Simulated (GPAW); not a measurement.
The system is GeW.

```
CELL_PARAMETERS angstrom
0.00000 2.57761 2.57761
2.57761 0.00000 2.57761
2.57761 2.57761 0.00000
ATOMIC_POSITIONS crystal
Ge 0.50000 0.50000 0.50000
W 0.00000 0.00000 0.00000
```

The cell was built by a generator and needn't be a form met in nature.

```yaml
Program: GPAW 26.7.0
Task: relaxation of cell and atoms
Functional: LDA
Potentials_or_basis: the program's PAW data sets (release 1.2.1) made for this functional
Cutoff: 600 eV
Basis: pw
k_mesh: 8 × 8 × 8
Occupations: fermi-dirac, width 0.05 eV
Spin: no spin polarisation
```

At the start: pressure -9.3 GPa; volume 17.13 Å³/atom.

Where does the relaxation end?

Over 4 steps the energy falls by 27.1 meV/atom and the volume is 16.24 Å³/atom (-5.2 %); space group Fm-3m (No. 225, to 0.05 Å).

Step by step:
```csv
step,energy change (eV),largest force (eV/Å),pressure (GPa),volume (Å³)
1,0.0000,0.0000,-9.33,34.25
2,-0.0345,0.0000,-5.84,33.53
3,-0.0540,0.0000,0.44,32.41
4,-0.0541,0.0000,-0.02,32.49
```

Final structure:
```
Ge W
1.0
     0.00000    2.53253    2.53253
     2.53253    0.00000    2.53253
     2.53253    2.53253    0.00000
Ge W
1 1
Cartesian
  2.5325 2.5325 2.5325
  0.0000 0.0000 0.0000
```

Caveat: the real-space grid changes only in steps as the cell moves.

The LDA cell relaxation behind this (2 atoms in its input) took 40 s of wall time on one thread of Arm Neoverse V2. The host was shared, so the time is rough.
